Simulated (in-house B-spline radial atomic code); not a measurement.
# Hs⁸⁺: excited configurations

Wanted: excitation energies of Hs⁸⁺ as differences of total energies (ΔSCF).

Method: scalar-relativistic (spin-free one-electron X2C) r2SCAN, spin-polarised, spherical fractional occupations, Fermi nucleus, basis-set limit. Code: in-house B-spline radial atomic code version 1.

## (1) The atom as given

```
element       : hassium (Z = 108)
charge        : +8
electrons     : 100
configuration : [Rn] 5f14
Hamiltonian   : scalar-relativistic (X2C)
nucleus       : Fermi, rms radius 5.967 fm
```

Outer shells as boxes (Hund's rule):

[Rn] 5f14
```
[Rn] core
5f [↑↓][↑↓][↑↓][↑↓][↑↓][↑↓][↑↓]
```

Where spins are not typed, each open shell is filled with up spins first.

Input settings:

```ini
Z = 108
electrons = 100.0
configuration = [Rn] 5f14
hamiltonian = x2c
method = r2scan
spin_polarised = True
nucleus = fermi
rms_radius = 5.966643181944908
mass_number = 269
atomic_mass = 269.133649
speed_of_light = 137.035999084
```

The reference is known from an earlier run: -42599.584843 hartree in all. Up to eight levels, counted from the top:

```tsv
orbital	occupation	energy (eV)	<r> (bohr)
5d down	5	-326.55	0.6374
5d up	5	-326.55	0.6374
6s down	1	-209.31	1.015
6s up	1	-209.31	1.015
6p down	3	-150.09	1.218
6p up	3	-150.09	1.218
5f down	7	-148.23	0.7879
5f up	7	-148.23	0.7879
```

## (2) Run with 1s2 2s2 2p6 3s2 3p6 3d10 4s2 4p6 4d10 4f14 5s2 5p6 5d4,5 5f14 6s2 6p6 7s1,0

In configurations, two counts after a shell (as in p1,2) give the electrons with spin up and with spin down.

Changes to the settings of step 1:

```diff
@@ -2,3 +2,3 @@
 electrons = 100.0
-configuration = [Rn] 5f14
+configuration = 1s2 2s2 2p6 3s2 3p6 3d10 4s2 4p6 4d10 4f14 5s2 5p6 5d4,5 5f14 6s2 6p6 7s1,0
 hamiltonian = x2c
```

On the command line:

```
$ python run_scf.py task.json out
```

task.json lists these runs, among others, and the program works through them in turn.

Results of the run (chosen fields of its result record, rounded):

```text
{
  "status": "converged",
  "scf [iteration, energy, orbital gradient]": [
    [1, -42590.6013995, 0.29],
    [2, -42590.6250774, 0.00275],
    [3, -42590.6251261, 0.00109],
    [4, -42590.625128, 0.00056],
    [5, -42590.6251287, 6.45e-05],
    [6, -42590.6251287, 7.13e-06],
    [7, -42590.6251287, 1.37e-06],
    [8, -42590.6251287, 2.47e-07]
  ],
  "energy [hartree]": {"total": -42590.6251287, "kinetic": 58536.8203297, "nuclear": -115494.501756, "coulomb": 15026.9639995, "xc": -659.907701644},
  "orbitals [hartree, bohr; first row names the columns]": [
    ["name", "occ", "eps", "<r>"],
    ["1s up", 1.0, -6371.0205, 0.0094714],
    ["1s down", 1.0, -6371.018, 0.0094714],
    ["2s up", 1.0, -1277.9366, 0.042852],
    ["2s down", 1.0, -1277.9535, 0.042852],
    ["2p up", 3.0, -1000.6344, 0.042427],
    ["2p down", 3.0, -1000.6498, 0.042427],
    ["3s up", 1.0, -342.87116, 0.11373],
    ["3s down", 1.0, -342.87498, 0.11373],
    ["3p up", 3.0, -268.01995, 0.12133],
    ["3p down", 3.0, -268.02466, 0.12133],
    ["3d up", 5.0, -212.85919, 0.11316],
    ["3d down", 5.0, -212.8708, 0.11316],
    ["4s up", 1.0, -99.281583, 0.24458],
    ["4s down", 1.0, -99.292683, 0.24455],
    ["4p up", 3.0, -74.816737, 0.26932],
    ["4p down", 3.0, -74.822913, 0.2693],
    ["4d up", 5.0, -54.025095, 0.28054],
    ["4d down", 5.0, -54.033706, 0.28054],
    ["4f up", 7.0, -35.09054, 0.26816],
    ["4f down", 7.0, -35.101571, 0.26818],
    ["5s up", 1.0, -27.923223, 0.48906],
    ["5s down", 1.0, -27.972606, 0.48929],
    ["5p up", 3.0, -19.846642, 0.55594],
    ["5p down", 3.0, -19.904708, 0.5559],
    ["5d up", 4.0, -12.456847, 0.63427],
    ["5d down", 5.0, -12.510686, 0.63368],
    ["5f up", 7.0, -5.8508039, 0.77454],
    ["5f down", 7.0, -5.8882823, 0.77135],
    ["6s up", 1.0, -8.0056693, 1.0035],
    ["6s down", 1.0, -8.0221751, 1.0022],
    ["6p up", 3.0, -5.7662937, 1.2023],
    ["6p down", 3.0, -5.7697317, 1.1943],
    ["7s up", 1.0, -3.3666596, 1.9885]
  ],
  "sum_r [bohr^k]": {"-1": 1154.588, "1": 43.13583, "2": 35.61014},
  "energy_minus_base [hartree]": 8.95971441
}
```

It took 0.29 s on 1 thread, shared host.

energy_minus_base is the energy less that of the reference run. Meta-GGA runs start from a PBE run whose iterations are not counted.

## (3) Run with 1s2 2s2 2p6 3s2 3p6 3d10 4s2 4p6 4d10 4f7,6 5s2 5p6 5d10 5f14 6s2 6p6 7d1,0

Input settings:

```ini
Z = 108
electrons = 100.0
configuration = 1s2 2s2 2p6 3s2 3p6 3d10 4s2 4p6 4d10 4f7,6 5s2 5p6 5d10 5f14 6s2 6p6 7d1,0
hamiltonian = x2c
method = r2scan
spin_polarised = True
nucleus = fermi
rms_radius = 5.966643181944908
mass_number = 269
atomic_mass = 269.133649
speed_of_light = 137.035999084
```

Main fields:

```text
{
  "status": "converged",
  "scf [iteration, energy, orbital gradient]": [
    [1, -42566.2779452, 0.288],
    [2, -42566.302845, 0.00281],
    [3, -42566.3028863, 0.00104],
    [4, -42566.3028881, 0.000547],
    [5, -42566.3028886, 3.27e-05],
    [6, -42566.3028886, 8.06e-06],
    [7, -42566.3028886, 4.17e-07]
  ],
  "energy [hartree]": {"total": -42566.3028886, "kinetic": 58516.2084774, "nuclear": -115375.701017, "coulomb": 14951.5479917, "xc": -658.358340361},
  "orbitals [hartree, bohr; first row names the columns]": [
    ["name", "occ", "eps", "<r>"],
    ["1s up", 1.0, -6372.125, 0.0094714],
    ["1s down", 1.0, -6372.1249, 0.0094714],
    ["2s up", 1.0, -1279.1329, 0.042854],
    ["2s down", 1.0, -1279.1308, 0.042854],
    ["2p up", 3.0, -1001.8278, 0.04243],
    ["2p down", 3.0, -1001.8251, 0.04243],
    ["3s up", 1.0, -344.22972, 0.11374],
    ["3s down", 1.0, -344.15763, 0.11372],
    ["3p up", 3.0, -269.37831, 0.12133],
    ["3p down", 3.0, -269.29597, 0.12131],
    ["3d up", 5.0, -214.21473, 0.11316],
    ["3d down", 5.0, -214.14908, 0.11314],
    ["4s up", 1.0, -100.37362, 0.24406],
    ["4s down", 1.0, -100.26388, 0.24409],
    ["4p up", 3.0, -75.810273, 0.2685],
    ["4p down", 3.0, -75.710466, 0.26856],
    ["4d up", 5.0, -54.982889, 0.27931],
    ["4d down", 5.0, -54.88509, 0.27941],
    ["4f up", 7.0, -36.135218, 0.26626],
    ["4f down", 6.0, -36.021228, 0.26644],
    ["5s up", 1.0, -28.360429, 0.48657],
    ["5s down", 1.0, -28.326647, 0.48693],
    ["5p up", 3.0, -20.204479, 0.55249],
    ["5p down", 3.0, -20.184733, 0.55283],
    ["5d up", 5.0, -12.751296, 0.62894],
    ["5d down", 5.0, -12.736707, 0.62933],
    ["5f up", 7.0, -6.0826305, 0.76227],
    ["5f down", 7.0, -6.0693919, 0.7629],
    ["6s up", 1.0, -8.1725533, 0.9983],
    ["6s down", 1.0, -8.1610914, 0.99921],
    ["6p up", 3.0, -5.9105993, 1.1886],
    ["6p down", 3.0, -5.9026783, 1.1895],
    ["7d up", 1.0, -2.0581391, 2.8932]
  ],
  "sum_r [bohr^k]": {"-1": 1153.486, "1": 44.08362, "2": 40.30901},
  "energy_minus_base [hartree]": 33.2819545
}
```

It took 0.28 s on 1 thread, shared host.

## (4) Run with 1s2 2s2 2p6 3s2 3p6 3d10 4s2 4p6 4d10 4f14 5s2 5p6 5d4,5 5f14 6s2 6p6 6f0,1

Input settings:

```ini
Z = 108
electrons = 100.0
configuration = 1s2 2s2 2p6 3s2 3p6 3d10 4s2 4p6 4d10 4f14 5s2 5p6 5d4,5 5f14 6s2 6p6 6f0,1
hamiltonian = x2c
method = r2scan
spin_polarised = True
nucleus = fermi
rms_radius = 5.966643181944908
mass_number = 269
atomic_mass = 269.133649
speed_of_light = 137.035999084
```

Main fields:

```text
{
  "status": "converged",
  "scf [iteration, energy, orbital gradient]": [
    [1, -42589.4639852, 0.29],
    [2, -42589.4879879, 0.00281],
    [3, -42589.488041, 0.00103],
    [4, -42589.4880425, 0.000531],
    [5, -42589.488043, 2.64e-05],
    [6, -42589.488043, 3.01e-06],
    [7, -42589.488043, 6.82e-07]
  ],
  "energy [hartree]": {"total": -42589.488043, "kinetic": 58533.8823488, "nuclear": -115486.818103, "coulomb": 15023.2832907, "xc": -659.8355791},
  "orbitals [hartree, bohr; first row names the columns]": [
    ["name", "occ", "eps", "<r>"],
    ["1s up", 1.0, -6371.0743, 0.0094714],
    ["1s down", 1.0, -6371.0744, 0.0094714],
    ["2s up", 1.0, -1277.9794, 0.042852],
    ["2s down", 1.0, -1277.9974, 0.042852],
    ["2p up", 3.0, -1000.6771, 0.042426],
    ["2p down", 3.0, -1000.6932, 0.042427],
    ["3s up", 1.0, -342.90641, 0.11373],
    ["3s down", 1.0, -342.91244, 0.11373],
    ["3p up", 3.0, -268.05504, 0.12133],
    ["3p down", 3.0, -268.06199, 0.12133],
    ["3d up", 5.0, -212.89421, 0.11316],
    ["3d down", 5.0, -212.90783, 0.11316],
    ["4s up", 1.0, -99.316459, 0.24458],
    ["4s down", 1.0, -99.329919, 0.24455],
    ["4p up", 3.0, -74.851708, 0.26932],
    ["4p down", 3.0, -74.860107, 0.2693],
    ["4d up", 5.0, -54.059814, 0.28054],
    ["4d down", 5.0, -54.07097, 0.28054],
    ["4f up", 7.0, -35.124675, 0.26816],
    ["4f down", 7.0, -35.138638, 0.26818],
    ["5s up", 1.0, -27.957407, 0.48906],
    ["5s down", 1.0, -28.011576, 0.48931],
    ["5p up", 3.0, -19.881155, 0.55591],
    ["5p down", 3.0, -19.944295, 0.55591],
    ["5d up", 4.0, -12.490454, 0.6342],
    ["5d down", 5.0, -12.550555, 0.63365],
    ["5f up", 7.0, -5.8815648, 0.77349],
    ["5f down", 7.0, -5.9290611, 0.77183],
    ["6s up", 1.0, -8.0401713, 1.0032],
    ["6s down", 1.0, -8.0555337, 1.0017],
    ["6p up", 3.0, -5.7925538, 1.1948],
    ["6p down", 3.0, -5.8055393, 1.1969],
    ["6f down", 1.0, -2.2278944, 2.1951]
  ],
  "sum_r [bohr^k]": {"-1": 1154.51, "1": 43.32219, "2": 36.56702},
  "energy_minus_base [hartree]": 10.0968001
}
```

Wall time 0.27 s (1 thread, shared host).

## (5) Run with 1s2 2s2 2p6 3s2 3p6 3d10 4s2 4p6 4d10 4f14 5s2 5p6 5d5,4 5f14 6s2 6p6 7d1,0

Input settings:

```ini
Z = 108
electrons = 100.0
configuration = 1s2 2s2 2p6 3s2 3p6 3d10 4s2 4p6 4d10 4f14 5s2 5p6 5d5,4 5f14 6s2 6p6 7d1,0
hamiltonian = x2c
method = r2scan
spin_polarised = True
nucleus = fermi
rms_radius = 5.966643181944908
mass_number = 269
atomic_mass = 269.133649
speed_of_light = 137.035999084
```

Main fields:

```text
{
  "status": "converged",
  "scf [iteration, energy, orbital gradient]": [
    [1, -42589.2389802, 0.29],
    [2, -42589.2629069, 0.00271],
    [3, -42589.2629488, 0.00102],
    [4, -42589.2629502, 0.000535],
    [5, -42589.2629507, 3.02e-05],
    [6, -42589.2629507, 4.32e-06],
    [7, -42589.2629507, 4.78e-07]
  ],
  "energy [hartree]": {"total": -42589.2629507, "kinetic": 58533.8022239, "nuclear": -115476.656296, "coulomb": 15013.3592951, "xc": -659.768173677},
  "orbitals [hartree, bohr; first row names the columns]": [
    ["name", "occ", "eps", "<r>"],
    ["1s up", 1.0, -6371.1688, 0.0094714],
    ["1s down", 1.0, -6371.1686, 0.0094714],
    ["2s up", 1.0, -1278.0949, 0.042852],
    ["2s down", 1.0, -1278.0759, 0.042852],
    ["2p up", 3.0, -1000.7906, 0.042427],
    ["2p down", 3.0, -1000.7736, 0.042427],
    ["3s up", 1.0, -343.01371, 0.11373],
    ["3s down", 1.0, -343.00887, 0.11373],
    ["3p up", 3.0, -268.16329, 0.12133],
    ["3p down", 3.0, -268.15762, 0.12133],
    ["3d up", 5.0, -213.0094, 0.11316],
    ["3d down", 5.0, -212.99637, 0.11316],
    ["4s up", 1.0, -99.431675, 0.24455],
    ["4s down", 1.0, -99.418099, 0.24458],
    ["4p up", 3.0, -74.961678, 0.2693],
    ["4p down", 3.0, -74.953109, 0.26932],
    ["4d up", 5.0, -54.172508, 0.28054],
    ["4d down", 5.0, -54.161149, 0.28054],
    ["4f up", 7.0, -35.240378, 0.26818],
    ["4f down", 7.0, -35.226795, 0.26815],
    ["5s up", 1.0, -28.111613, 0.48928],
    ["5s down", 1.0, -28.058206, 0.48905],
    ["5p up", 3.0, -20.043051, 0.55587],
    ["5p down", 3.0, -19.981309, 0.55587],
    ["5d up", 5.0, -12.648402, 0.63362],
    ["5d down", 4.0, -12.589633, 0.63411],
    ["5f up", 7.0, -6.0254694, 0.77107],
    ["5f down", 7.0, -5.979506, 0.77315],
    ["6s up", 1.0, -8.1555647, 1.0011],
    ["6s down", 1.0, -8.1350056, 1.0028],
    ["6p up", 3.0, -5.8977875, 1.1918],
    ["6p down", 3.0, -5.8857741, 1.1936],
    ["7d up", 1.0, -2.0539828, 2.8999]
  ],
  "sum_r [bohr^k]": {"-1": 1154.416, "1": 43.99882, "2": 40.40951},
  "energy_minus_base [hartree]": 10.3218924
}
```

Wall time 0.26 s (1 thread, shared host).

## (6) Energies above the reference

| net move | configuration | 2|M_S|+1 | energy above the reference (eV) | largest <r> (bohr) |
| --- | --- | --- | --- | --- |
| 5d → 7s, spins typed | 1s2 2s2 2p6 3s2 3p6 3d10 4s2 4p6 4d10 4f14 5s2 5p6 5d4,5 5f14 6s2 6p6 7s1,0 | 1 | 243.81 | 1.99 |
| 5d → 6f, spins typed | 1s2 2s2 2p6 3s2 3p6 3d10 4s2 4p6 4d10 4f14 5s2 5p6 5d4,5 5f14 6s2 6p6 6f0,1 | 3 | 274.75 | 2.20 |
| 5d → 7d, spins typed | 1s2 2s2 2p6 3s2 3p6 3d10 4s2 4p6 4d10 4f14 5s2 5p6 5d5,4 5f14 6s2 6p6 7d1,0 | 3 | 280.87 | 2.90 |
| 4f → 7d, spins typed | 1s2 2s2 2p6 3s2 3p6 3d10 4s2 4p6 4d10 4f7,6 5s2 5p6 5d10 5f14 6s2 6p6 7d1,0 | 3 | 905.65 | 2.89 |

What this shows: The energies run from 243.81 eV (5d → 7s, spins typed) to 905.65 eV (4f → 7d, spins typed). 4 of them lie more than 60 % above minus the reference's highest level (148.23 eV), in the range where a state can decay by emitting an electron. The reference has 2|M_S|+1 = 1; 3 of the configurations differ from it in spin. These are spherical averages at the typed spins, not spectroscopic levels.
